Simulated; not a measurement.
# Mg3SeO: from a guess to a relaxed structure, part 2 of 3

The task: take a trial cell of Mg3SeO to zero force and stress.

DFT PBE, scalar-relativistic, plane waves, PAW. The steps go on from the part before.

**4. Rough relaxation on the coarse mesh**

Contents of input.yaml:

```yaml
crystal:
  lattice:
    - [4.51321581, 0.0, 0.0]
    - [-2.2566079, 3.90855954, 0.0]
    - [0.0, 0.0, 5.06075835]
  atoms:
    - { symbol: Mg, position: [0.64001293, 0.0, 0.5] }
    - { symbol: Mg, position: [0.0, 0.64001293, 0.5] }
    - { symbol: Mg, position: [0.35998707, 0.35998707, 0.5] }
    - { symbol: Se, position: [0.0, 0.0, 0.0] }
    - { symbol: O, position: [0.0, 0.0, 0.5] }
basis:
  ecutwfc: 420
kpoints:
  mp_grid: { grid: [6, 6, 4] }
hamiltonian:
  xc: pbe
scf:
  occupations: { method: gaussian, width: 0.1 }
  lower_state_search: "off"
output:
  forces: true
  stress: true
  eigenvalues: true
relax:
  adjacent_minimum: "off"
  f_tol: 0.04
  max_steps: 70
  cell: { stress_tol: 0.4 }
```

Started as:

```console
> dft run input.yaml --threads 1 --pin off --max-ram 2560MiB --backend cpu --events-out ev --progress --plain --runs-dir out
```

Log:

```text
Warning: RAYON_NUM_THREADS=1 ignored (pool sized by the plan → 1); use --threads N
Engine: dft, x86_64-unknown-linux-gnu
Pseudopotentials: kind: paw
Pseudopotential: Mg, paw, valence charge 10, recommended cutoff 420 eV (normal), Mg.paw
Pseudopotential: Se, paw, valence charge 16, recommended cutoff 420 eV (normal), Se.paw
Pseudopotential: O, paw, valence charge 6, recommended cutoff 420 eV (normal), O.paw
Functional definition: PBE
  parameter kappa = 0.804
  parameter beta = 0.06672455060314922
  exchange = pbe_x(kappa = kappa, mu = beta*pi^2/3)
  correlation = pbe_c(beta = beta)
Crystal: 5 atoms, lattice volume = 89.273 Å³
Basis set: ecut = 420 eV, 1787 PW (Γ), exchange–correlation on 64×64×72 points (8 copies of the dense FFT grid, shifted against one another)
Bands: 32, of which v1, the nominal top of the filled ones, is band 26 counted from 1 (25 counted from 0)
Symmetry: 12 space group operations
Space group: P-62m (ITA 189), of the structure as read, at distance tolerance 4.5e-5 Å
k-points: 21 of 144 (time reversal used)
Non-local potential: Mg, projectors of the file, l = 0: 3, l = 1: 2, l = 2: 1
Non-local potential: Se, projectors of the file, l = 0: 2, l = 1: 2, l = 2: 3, l = 3: 1
Non-local potential: O, projectors of the file, l = 0: 2, l = 1: 2, l = 2: 1
PAW form: soft (Blöchl's): semilocal exchange-correlation on the pseudo side does not see the compensation charge
PAW one-centre angular grid: Mg, 110 points (default); XC on 64 Gauss nodes
PAW one-centre angular grid: Se, 590 points (default); XC on 64 Gauss nodes
PAW one-centre angular grid: O, 110 points (default); XC on 64 Gauss nodes
Initial density: superposition of atomic densities (neutral atoms: chi_scale 0, normalization atom), corrected by the library's trained network
Initial wavefunctions: pseudopotential atomic-orbital guess
Functional: x = pbe(κ = 0.804, μ = 0.2195149727645171), c = pbe(β = 0.06672455060314922)
SCF iter   1: F=—  HF=-11802.649654 eV  |F-HF|=—  |Δ(HF+E_count)|=         —  Δρ=1.04e-2  dr2=6.64e-2  ethr=1.77e-3  ⟨swp⟩=6.4  Hψ=2987  notcnv=0  defer=2
preconditioner: auto → LDOS  [metal: Δε(μ)=0.042 eV  Ē_g=8.698 eV  σ=0.100 eV  W_gap=0.22  n_scr=22 (ndim 8)  ℏωp=15.7 eV  f_vac=0.071  D(μ)=5.79/eV (n_scr^D=58)  β→1.0]
SCF iter   2: F=—  HF=-11802.635998 eV  |F-HF|=—  |Δ(HF+E_count)|=   1.37e-2  Δρ=2.62e-3  dr2=8.10e-3  ethr=1.28e-4  ⟨swp⟩=2.0  Hψ=1067  notcnv=0  defer=22
SCF iter   3: F=—  HF=-11802.635503 eV  |F-HF|=—  |Δ(HF+E_count)|=   4.95e-4  Δρ=1.28e-3  dr2=2.75e-3  ethr=1.56e-5  ⟨swp⟩=2.1  Hψ=887  notcnv=0  defer=22
SCF iter   4: F=—  HF=-11802.635214 eV  |F-HF|=—  |Δ(HF+E_count)|=   2.89e-4  Δρ=6.34e-4  dr2=7.23e-4  ethr=5.29e-6  ⟨swp⟩=1.0  Hψ=643  notcnv=0  defer=22
SCF iter   5: F=—  HF=-11802.635114 eV  |F-HF|=—  |Δ(HF+E_count)|=   1.00e-4  Δρ=4.88e-4  dr2=2.94e-4  ethr=1.39e-6  ⟨swp⟩=1.0  Hψ=644  notcnv=0  defer=22
SCF iter   6: F=—  HF=-11802.635067 eV  |F-HF|=—  |Δ(HF+E_count)|=   4.72e-5  Δρ=3.10e-4  dr2=7.93e-5  ethr=5.65e-7  ⟨swp⟩=2.0  Hψ=742  notcnv=0  defer=22
SCF iter   7: F=—  HF=-11802.635000 eV  |F-HF|=—  |Δ(HF+E_count)|=   6.68e-5  Δρ=1.26e-4  dr2=1.42e-5  ethr=1.53e-7  ⟨swp⟩=2.0  Hψ=771  notcnv=0  defer=22
SCF iter   8: F=—  HF=-11802.634999 eV  |F-HF|=—  |Δ(HF+E_count)|=   1.10e-6  Δρ=4.45e-5  dr2=1.51e-6  ethr=2.73e-8  ⟨swp⟩=2.0  Hψ=706  notcnv=0  defer=22
SCF iter   9: F=—  HF=-11802.634999 eV  |F-HF|=—  |Δ(HF+E_count)|=   2.13e-7  Δρ=9.64e-6  dr2=1.11e-7  ethr=2.91e-9  ⟨swp⟩=2.0  Hψ=1131  notcnv=0  defer=22
SCF iter  10: F=-11802.634999 eV  HF=-11802.634999 eV  |F-HF|=6.30e-9  |Δ(HF+E_count)|=   2.02e-8  Δρ=3.07e-6  dr2=1.11e-8  ethr=1.92e-10  ⟨swp⟩=8.6  Hψ=2667  notcnv=0
SCF 1 converged in 10 iterations: F = -11802.634999 eV  dr2 = 1.11e-8
relax step   1: F+E_penalty+E_count = -11802.63499877 eV  Δ(F+E_penalty+E_count) = +0.000e0 eV  max|allowed force component| = 4.847e0 eV/Å  Δτ_max = 0.0000 Å  P = +39.454 GPa  Ω = 89.273 Å³  (10 SCF iters, dr2 threshold 1.00e-7 eV, accepted)
Crystal: 5 atoms, lattice volume = 98.577 Å³
Basis set: ecut = 420 eV, 1907 PW (Γ), exchange–correlation on 64×64×72 points (8 copies of the dense FFT grid, shifted against one another)
Initial density: handed on by an earlier stage of this run
Initial wavefunctions: those handed on with the density
iter 1 solved again at ethr=9.33e-4 eV; its pass at ethr=3.10e-3 eV (dr2=4.85e-1 eV) is discarded
SCF iter   1: F=—  HF=-11805.270680 eV  |F-HF|=—  |Δ(HF+E_count)|=         —  Δρ=2.06e-2  dr2=4.85e-1  ethr=9.33e-4  ⟨swp⟩=1.0  Hψ=3568  notcnv=0
preconditioner: auto → LDOS  [insulator: Δε(μ)=0.122 eV  Ē_g=8.266 eV  σ=0.100 eV  W_gap=0.61  n_scr=20 (ndim 8)  ℏωp=15.0 eV  f_vac=0.090  D(μ)=3.93/eV (n_scr^D=28)  ε∞_Penn≈4.3  β→1.0]
SCF iter   2: F=—  HF=-11805.165767 eV  |F-HF|=—  |Δ(HF+E_count)|=   1.05e-1  Δρ=1.24e-2  dr2=1.11e-1  ethr=9.32e-4  ⟨swp⟩=2.0  Hψ=962  notcnv=0
SCF iter   3: F=—  HF=-11805.168915 eV  |F-HF|=—  |Δ(HF+E_count)|=   3.15e-3  Δρ=7.96e-3  dr2=7.50e-2  ethr=2.13e-4  ⟨swp⟩=1.9  Hψ=934  notcnv=0  defer=9
SCF iter   4: F=—  HF=-11805.156203 eV  |F-HF|=—  |Δ(HF+E_count)|=   1.27e-2  Δρ=2.44e-3  dr2=5.47e-3  ethr=1.44e-4  ⟨swp⟩=2.0  Hψ=1215  notcnv=0  defer=10
SCF iter   5: F=—  HF=-11805.153715 eV  |F-HF|=—  |Δ(HF+E_count)|=   2.49e-3  Δρ=6.77e-4  dr2=8.82e-4  ethr=1.05e-5  ⟨swp⟩=2.0  Hψ=1214  notcnv=0  defer=16
SCF iter   6: F=—  HF=-11805.153620 eV  |F-HF|=—  |Δ(HF+E_count)|=   9.47e-5  Δρ=2.96e-4  dr2=1.88e-4  ethr=1.70e-6  ⟨swp⟩=2.2  Hψ=866  notcnv=0  defer=18
SCF iter   7: F=—  HF=-11805.153570 eV  |F-HF|=—  |Δ(HF+E_count)|=   5.01e-5  Δρ=8.07e-5  dr2=1.37e-5  ethr=3.62e-7  ⟨swp⟩=2.0  Hψ=764  notcnv=0  defer=20
SCF iter   8: F=—  HF=-11805.153568 eV  |F-HF|=—  |Δ(HF+E_count)|=   2.35e-6  Δρ=2.08e-5  dr2=7.63e-7  ethr=2.63e-8  ⟨swp⟩=2.0  Hψ=1133  notcnv=0  defer=20
SCF iter   9: F=-11805.153568 eV  HF=-11805.153568 eV  |F-HF|=3.58e-8  |Δ(HF+E_count)|=   6.70e-8  Δρ=5.36e-6  dr2=5.37e-8  ethr=9.62e-10  ⟨swp⟩=8.8  Hψ=3058  notcnv=0
SCF 2 converged in 9 iterations: F = -11805.153568 eV  dr2 = 5.37e-8
relax step   2: F+E_penalty+E_count = -11805.15356776 eV  Δ(F+E_penalty+E_count) = -2.519e0 eV  max|allowed force component| = 2.928e0 eV/Å  Δτ_max = 0.0070 Å  P = +23.457 GPa  Ω = 98.577 Å³  energy of the carried Pulay correction = -6.755e-3 eV  (9 SCF iters, dr2 threshold 5.00e-7 eV, accepted)
Crystal: 5 atoms, lattice volume = 107.068 Å³
Basis set: ecut = 420 eV, 2099 PW (Γ), exchange–correlation on 64×64×72 points (8 copies of the dense FFT grid, shifted against one another)
iter 1 solved again at ethr=1.13e-3 eV; its pass at ethr=3.10e-3 eV (dr2=5.87e-1 eV) is discarded
SCF iter   1: F=—  HF=-11806.960309 eV  |F-HF|=—  |Δ(HF+E_count)|=         —  Δρ=2.22e-2  dr2=5.87e-1  ethr=1.13e-3  ⟨swp⟩=1.3  Hψ=3854  notcnv=0
preconditioner: auto → LDOS  [metal: Δε(μ)=0.030 eV  Ē_g=7.937 eV  σ=0.100 eV  W_gap=0.17  n_scr=20 (ndim 8)  ℏωp=14.4 eV  f_vac=0.102  D(μ)=2.12/eV (n_scr^D=8)  β→1.0]
SCF iter   2: F=—  HF=-11806.852314 eV  |F-HF|=—  |Δ(HF+E_count)|=   1.08e-1  Δρ=1.01e-2  dr2=7.62e-2  ethr=1.13e-3  ⟨swp⟩=2.8  Hψ=1093  notcnv=0
SCF iter   3: F=—  HF=-11806.834682 eV  |F-HF|=—  |Δ(HF+E_count)|=   1.76e-2  Δρ=1.01e-3  dr2=8.65e-4  ethr=1.46e-4  ⟨swp⟩=2.0  Hψ=1447  notcnv=0  defer=18
SCF iter   4: F=—  HF=-11806.834050 eV  |F-HF|=—  |Δ(HF+E_count)|=   6.32e-4  Δρ=2.93e-4  dr2=1.31e-4  ethr=1.66e-6  ⟨swp⟩=2.0  Hψ=1164  notcnv=0  defer=18
SCF iter   5: F=—  HF=-11806.834001 eV  |F-HF|=—  |Δ(HF+E_count)|=   4.88e-5  Δρ=8.53e-5  dr2=9.49e-6  ethr=2.51e-7  ⟨swp⟩=2.0  Hψ=1130  notcnv=0  defer=18
SCF iter   6: F=-11806.834010 eV  HF=-11806.834009 eV  |F-HF|=4.09e-7  |Δ(HF+E_count)|=   8.15e-6  Δρ=1.76e-5  dr2=4.33e-7  ethr=9.62e-10  ⟨swp⟩=8.8  Hψ=3803  notcnv=0
SCF 3 converged in 6 iterations: F = -11806.834010 eV  dr2 = 4.33e-7
relax step   3: F+E_penalty+E_count = -11806.83400960 eV  Δ(F+E_penalty+E_count) = -1.680e0 eV  max|allowed force component| = 1.052e0 eV/Å  Δτ_max = 0.0173 Å  P = +11.533 GPa  Ω = 107.068 Å³  energy of the carried Pulay correction = -1.236e-2 eV  (6 SCF iters, dr2 threshold 5.00e-7 eV, accepted)
[... from here on, the SCF cycles and remarks between the steps are left out ...]
relax step   4: F+E_penalty+E_count = -11807.67118875 eV  Δ(F+E_penalty+E_count) = -8.372e-1 eV  max|allowed force component| = 2.531e-1 eV/Å  Δτ_max = 0.0010 Å  P = +4.624 GPa  Ω = 113.207 Å³  energy of the carried Pulay correction = -1.613e-2 eV  (8 SCF iters, dr2 threshold 5.00e-7 eV, accepted)
relax step   5: F+E_penalty+E_count = -11807.91542014 eV  Δ(F+E_penalty+E_count) = -2.442e-1 eV  max|allowed force component| = 3.954e-2 eV/Å  Δτ_max = 0.0123 Å  P = +1.523 GPa  Ω = 115.397 Å³  energy of the carried Pulay correction = -1.742e-2 eV  (7 SCF iters, dr2 threshold 5.00e-7 eV, accepted)
relax step   6: F+E_penalty+E_count = -11807.93172362 eV  Δ(F+E_penalty+E_count) = -1.630e-2 eV  max|allowed force component| = 6.748e-2 eV/Å  Δτ_max = 0.0076 Å  P = +0.053 GPa  Ω = 118.858 Å³  energy of the carried Pulay correction = -1.940e-2 eV  (6 SCF iters, dr2 threshold 5.00e-7 eV, accepted)
relax step   7: F+E_penalty+E_count = -11807.93230266 eV  Δ(F+E_penalty+E_count) = -5.790e-4 eV  max|allowed force component| = 3.354e-2 eV/Å  Δτ_max = 0.0038 Å  P = -0.048 GPa  Ω = 119.180 Å³  energy of the carried Pulay correction = -1.958e-2 eV  (6 SCF iters, dr2 threshold 2.85e-7 eV, accepted)
relax step   8: F+E_penalty+E_count = -11808.22061681 eV  Δ(F+E_penalty+E_count) = -2.883e-1 eV  max|allowed force component| = 4.023e-2 eV/Å  Δτ_max = 0.0000 Å  P = +2.472 GPa  Ω = 119.180 Å³  stress off target by 3.46e0 GPa  SCF on the basis re-selected at this cell (its energy is not comparable with the rows above)  (7 SCF iters)
relax step   9: F+E_penalty+E_count = -11808.29599334 eV  Δ(F+E_penalty+E_count) = -7.538e-2 eV  max|allowed force component| = 1.463e-2 eV/Å  Δτ_max = 0.0282 Å  P = +0.848 GPa  Ω = 124.985 Å³  energy of the carried Pulay correction = -4.645e-3 eV  (7 SCF iters, dr2 threshold 5.00e-7 eV, accepted)
relax step  10: F+E_penalty+E_count = -11808.30286298 eV  Δ(F+E_penalty+E_count) = -6.870e-3 eV  max|allowed force component| = 1.029e-2 eV/Å  Δτ_max = 0.0165 Å  P = -0.103 GPa  Ω = 128.908 Å³  energy of the carried Pulay correction = -8.887e-3 eV  (7 SCF iters, dr2 threshold 5.00e-7 eV, accepted)
iter 1 solved again at ethr=1.04e-7 eV; its pass at ethr=3.10e-3 eV (dr2=5.41e-5 eV) is discarded
SCF iter   1: F=—  HF=-11808.301952 eV  |F-HF|=—  |Δ(HF+E_count)|=         —  Δρ=6.29e-4  dr2=5.24e-5  ethr=1.04e-7  ⟨swp⟩=3.0  Hψ=4576  notcnv=0
preconditioner: auto → Resta (q_TF=auto, 2.345 Å⁻¹)  ε∞=4.0  [insulator: Δε(μ)=0.128 eV  Ē_g=7.505 eV  σ=0.100 eV  W_gap=0.62  n_scr=26 (ndim 8)  ℏωp=13.1 eV  f_vac=0.114  D(μ)=1.06/eV (n_scr^D=0)  ε∞_Penn≈4.0]
SCF iter   2: F=—  HF=-11808.310462 eV  |F-HF|=—  |Δ(HF+E_count)|=   8.51e-3  Δρ=3.11e-4  dr2=1.62e-5  ethr=1.01e-7  ⟨swp⟩=2.2  Hψ=870  notcnv=0
SCF iter   3: F=—  HF=-11808.312603 eV  |F-HF|=—  |Δ(HF+E_count)|=   2.14e-3  Δρ=1.55e-4  dr2=3.14e-6  ethr=3.11e-8  ⟨swp⟩=2.0  Hψ=857  notcnv=0
SCF iter   4: F=—  HF=-11808.313161 eV  |F-HF|=—  |Δ(HF+E_count)|=   5.58e-4  Δρ=6.05e-5  dr2=1.05e-6  ethr=6.04e-9  ⟨swp⟩=2.0  Hψ=861  notcnv=0
SCF iter   5: F=—  HF=-11808.313247 eV  |F-HF|=—  |Δ(HF+E_count)|=   8.58e-5  Δρ=2.03e-5  dr2=2.07e-7  ethr=2.01e-9  ⟨swp⟩=2.0  Hψ=1155  notcnv=0
SCF iter   6: F=—  HF=-11808.313257 eV  |F-HF|=—  |Δ(HF+E_count)|=   9.91e-6  Δρ=4.26e-6  dr2=2.86e-8  ethr=3.98e-10  ⟨swp⟩=2.0  Hψ=1155  notcnv=0
SCF iter   7: F=—  HF=-11808.313257 eV  |F-HF|=—  |Δ(HF+E_count)|=   3.23e-7  Δρ=1.20e-6  dr2=4.93e-9  ethr=5.50e-11  ⟨swp⟩=2.0  Hψ=784  notcnv=0
SCF iter   8: F=-11808.313257 eV  HF=-11808.313257 eV  |F-HF|=2.73e-11  |Δ(HF+E_count)|=   9.73e-9  Δρ=1.28e-7  dr2=3.50e-11  ethr=6.15e-12  ⟨swp⟩=4.0  Hψ=2013  notcnv=0
SCF 11 converged in 8 iterations: F = -11808.313257 eV  dr2 = 3.50e-11
relax step  11: F+E_penalty+E_count = -11808.31325728 eV  Δ(F+E_penalty+E_count) = -1.039e-2 eV  max|allowed force component| = 9.357e-3 eV/Å  Δτ_max = 0.0000 Å  P = -0.076 GPa  Ω = 128.908 Å³  stress off target by 1.13e-1 GPa  SCF on the basis re-selected at this cell (its energy is not comparable with the rows above)  (8 SCF iters)
basis re-selected at this cell: Δ(F+E_penalty+E_count) = -1.039e-2 eV, ΔP = +0.027 GPa vs the last step (what re-selecting the basis moved, of the pressure what is left beyond the Pulay correction that the steps carried, after the strain that the cell walked since its last selection, with what the two solves' SCF thresholds leave and, on support functions, any second-order correction that the steps lacked; it is no measure of the basis error at this ecutwfc). This SCF's stress stands 1.13e-1 GPa from its target on what of the cell is left free (relax.cell.stress_tol is 4.00e-1 GPa) and its largest allowed force component is 9.36e-3 eV/Å (relax.f_tol is 4.00e-2 eV/Å): within both
SCF converged after 8 iterations
Free energy (F): -11808.313257 eV
Harris-Foulkes:  -11808.313257 eV  (|F-HF|=2.73e-11)
Internal energy: -11808.308019 eV  (E = F + TS)
E sigma→0 (E₀):  -11808.310638 eV
Entropy (-TS):   -0.005239 eV (-1.048 meV/atom)
Fermi energy:    3.886070 eV
--- Per-component energies (eV) ---
  E_band       = -1597.740451
  E_kinetic    = 517.726797
  E_local      = -9157.705180  (includes V_loc(G=0)·N_el)
  E_nonlocal   = -259.965368
  E_hartree    = 3753.224476
  E_xc         = -262.450330
  E_vxc        = -301.181402  (∫ρ·V_xc dr)
  E_paw        = -2947.490082  (= ΣΔE_a)
  E_vpaw       = 96.933691  (= ΣTr[D̂ρ^β])
  E_aug_tail   = 0.001756  (compensation charges beyond the density's cutoff)
  E_ewald      = -3451.650087
  E_smearing   = -0.005239  (= −TS)
  E_closure    = 0.000000  (closes the sum)
  Σ components = -11808.313257   (vs F -11808.313257, Δ=0.00e0)
--- Forces (eV/Å), atoms counted from 1 ---
  atom   1  Mg    -0.00935744     0.00000000     0.00000000
  atom   2  Mg     0.00467872    -0.00810378     0.00000000
  atom   3  Mg     0.00467872     0.00810378     0.00000000
  atom   4  Se    -0.00000000    -0.00000000     0.00000000
  atom   5  O      0.00000000    -0.00000000     0.00000000
  max |Σ_I F_I| component: 7.20e-17 eV/Å
--- Stress (GPa, compression-positive) ---
       -0.112589      -0.000000       0.000000
       -0.000000      -0.112589       0.000000
        0.000000       0.000000      -0.002512
  P = ⅓ Tr σ = -0.0759 GPa (-0.759 kbar)
--- Band table (eV; the first three rows and the last of 21) ---
  k-point 0: bands = ["-71.8786", "-71.8767", "-71.8767", "-43.6468", "-43.5680", "-43.5680", "-43.3147", "-43.3147", "-38.6841", "-38.6812", "-38.6812", "-38.6426", "-38.6324", "-38.6324", "-38.5940", "-38.5833", "-38.5833", "-15.2408", "-7.8662", "-2.6099", "-1.3744", "-1.3744", "0.6634", "2.7258", "2.7258", "5.1852", "5.5450", "5.5450", "5.9130", "8.3071", "8.8702", "9.9701"]
  k-point 1: bands = ["-71.8786", "-71.8767", "-71.8767", "-43.6468", "-43.5680", "-43.5680", "-43.3147", "-43.3147", "-38.6842", "-38.6813", "-38.6813", "-38.6426", "-38.6324", "-38.6324", "-38.5940", "-38.5833", "-38.5833", "-15.1933", "-8.3311", "-1.4186", "-1.2355", "-1.2355", "0.8855", "2.3638", "2.3638", "4.6382", "5.3802", "5.8469", "5.8469", "6.1578", "9.0821", "9.0821"]
  k-point 2: bands = ["-71.8786", "-71.8767", "-71.8767", "-43.6468", "-43.5680", "-43.5680", "-43.3147", "-43.3147", "-38.6842", "-38.6813", "-38.6813", "-38.6426", "-38.6324", "-38.6324", "-38.5940", "-38.5833", "-38.5833", "-15.1440", "-8.7135", "-1.0738", "-1.0738", "0.5959", "0.6551", "1.9964", "1.9964", "3.5075", "4.5337", "5.6214", "6.3061", "6.3061", "8.4779", "8.4779"]
  k-point 20: bands = ["-71.8775", "-71.8775", "-71.8771", "-43.6468", "-43.5680", "-43.5680", "-43.3147", "-43.3147", "-38.6824", "-38.6824", "-38.6820", "-38.6386", "-38.6386", "-38.6290", "-38.5961", "-38.5830", "-38.5830", "-15.1369", "-8.6929", "-1.3060", "-1.3060", "0.6003", "1.5299", "1.5299", "2.4227", "2.9692", "2.9692", "6.1150", "7.0290", "7.0290", "8.3489", "9.1658"]
--- Relaxed structure (9 steps of the walk, 9 accepted, 2 SCFs on fresh bases) ---
  F+E_penalty+E_count = -11808.31325728 eV   max|allowed force component| = 9.357e-3 eV/Å   (the final SCF, on the basis selected at the relaxed cell)
  cell:  # Å, volume = 128.9081 Å³
    - [5.618541773759087, -3.593741878245226e-9, 0.0]
    - [-2.8092708837672715, 4.86579991009632, 0.0]
    - [0.0, 0.0, 4.715224897102951]
  atoms:
    - { symbol: Mg, position: [0.6531023902542308, 7.484998130724431e-19, 0.5] }
    - { symbol: Mg, position: [0.0, 0.6531023902542309, 0.5] }
    - { symbol: Mg, position: [0.34689760974576933, 0.3468976097457692, 0.5] }
    - { symbol: Se, position: [1.0881932303181728e-19, -6.10261849601452e-20, 0.0] }
    - { symbol: O, position: [1.088193230318173e-19, -6.102618496014541e-20, 0.5] }
```

Run time: 2.6 min. Hardware: 1 thread of Intel Xeon at 2.50GHz (Skylake/Cascade Lake), shared host; peak memory 0.42 GiB.

Relaxation path:

```csv
step,E - E(step 1) (eV/cell),largest force component (eV/Å),pressure (GPa),volume (Å³)
1,0.0000,4.8469,39.45,89.27
2,-2.5186,2.9284,23.46,98.58
3,-4.1990,1.0518,11.53,107.07
4,-5.0362,0.2531,4.62,113.21
5,-5.2804,0.0395,1.52,115.40
6,-5.2967,0.0675,0.05,118.86
7,-5.2973,0.0335,-0.05,119.18
8,-5.5856,0.0402,2.47,119.18
9,-5.6610,0.0146,0.85,124.99
10,-5.6679,0.0103,-0.10,128.91
11,-5.6783,0.0094,-0.08,128.91
```

Step 1 is the start. Steps 8, 11 each repeat the geometry before them on a plane-wave basis chosen anew, so the energy can jump there without any move.

|  | before | after | change |
| --- | --- | --- | --- |
| a (Å) | 4.513 | 5.619 | +24.5 % |
| b (Å) | 4.513 | 5.619 | +24.5 % |
| c (Å) | 5.061 | 4.715 | -6.8 % |
| volume (Å³/atom) | 17.85 | 25.78 | +44.4 % |
| shortest distance (Å) | 1.625 | 1.949 | +20.0 % |
| space group (0.01 Å) | P-62m | P-62m | same |

Forces and stress were held to the start's 12 operations: a distortion of lower symmetry was not tested.

**5. Spin check on a coarse mesh**

Contents of input.yaml:

```yaml
crystal:
  lattice:
    - [5.6185417738, 0.0, 0.0]
    - [-2.8092708869, 4.8657999083, 0.0]
    - [0.0, 0.0, 4.7152248971]
  atoms:
    - { symbol: Mg, position: [0.6531023903, 0.0, 0.5] }
    - { symbol: Mg, position: [0.0, 0.6531023903, 0.5] }
    - { symbol: Mg, position: [0.3468976097, 0.3468976097, 0.5] }
    - { symbol: Se, position: [0.0, 0.0, 0.0] }
    - { symbol: O, position: [0.0, 0.0, 0.5], spin: 1.0 }
basis:
  ecutwfc: 420
kpoints:
  mp_grid: { grid: [6, 6, 4] }
hamiltonian:
  xc: pbe
scf:
  occupations: { method: gaussian, width: 0.1 }
  lower_state_search: "off"
output:
  forces: true
  stress: true
  eigenvalues: true
  populations: true
magnetization:
  spin_polarized: true
```

Started as:

```console
> dft run input.yaml --threads 1 --pin off --max-ram 2560MiB --backend cpu --events-out ev --progress --plain --runs-dir out
```

Log (excerpt; [...] marks lines left out):

```text
[...]
SCF converged after 17 iterations
Magnetization: -0.0000 μB (26.0000 up, 26.0000 down)
Absolute magnetization: 0.0000 μB (∫|ρ↑−ρ↓|, with the PAW one-centre terms)
Spin contamination: 0.0000 ħ² per cell (⟨S²⟩ above its minimum at these occupations)
[...]
       -0.000000      -0.112569       0.000000
        0.000000       0.000000      -0.002506
  P = ⅓ Tr σ = -0.0759 GPa (-0.759 kbar)
--- Band table (eV; the first three rows and the last of 42) ---
[...]
--- Löwdin populations: 5 sites ---
  site symbol       q [e]    m [muB]
     0     Mg      9.1174    -0.0000
     1     Mg      9.1174    -0.0000
     2     Mg      9.1174    -0.0000
     3     Se     16.7214    -0.0000
     4      O      7.1914     0.0000
  spilling = 0.014137 (of n_electrons = 52.000000)
```

It took 48 s on 1 thread of Intel Xeon at 2.50GHz (Skylake/Cascade Lake), shared host; peak memory 0.45 GiB.

Per atom:

```csv
atom,Löwdin electrons
Mg1,9.12
Mg2,9.12
Mg3,9.12
Se4,16.72
O5,7.19
```

The Löwdin counts miss 0.74 of the 52 electrons, which the atomic orbitals do not span, so they are no charges.

The same cell is solved with trial moments on O. The largest site moment that stays is 0.00 μB and the cell's total 0.00 μB. The workflow keeps spin only above 0.25 μB on a site, so the next run goes without spin.

[end of part 2 of 3]
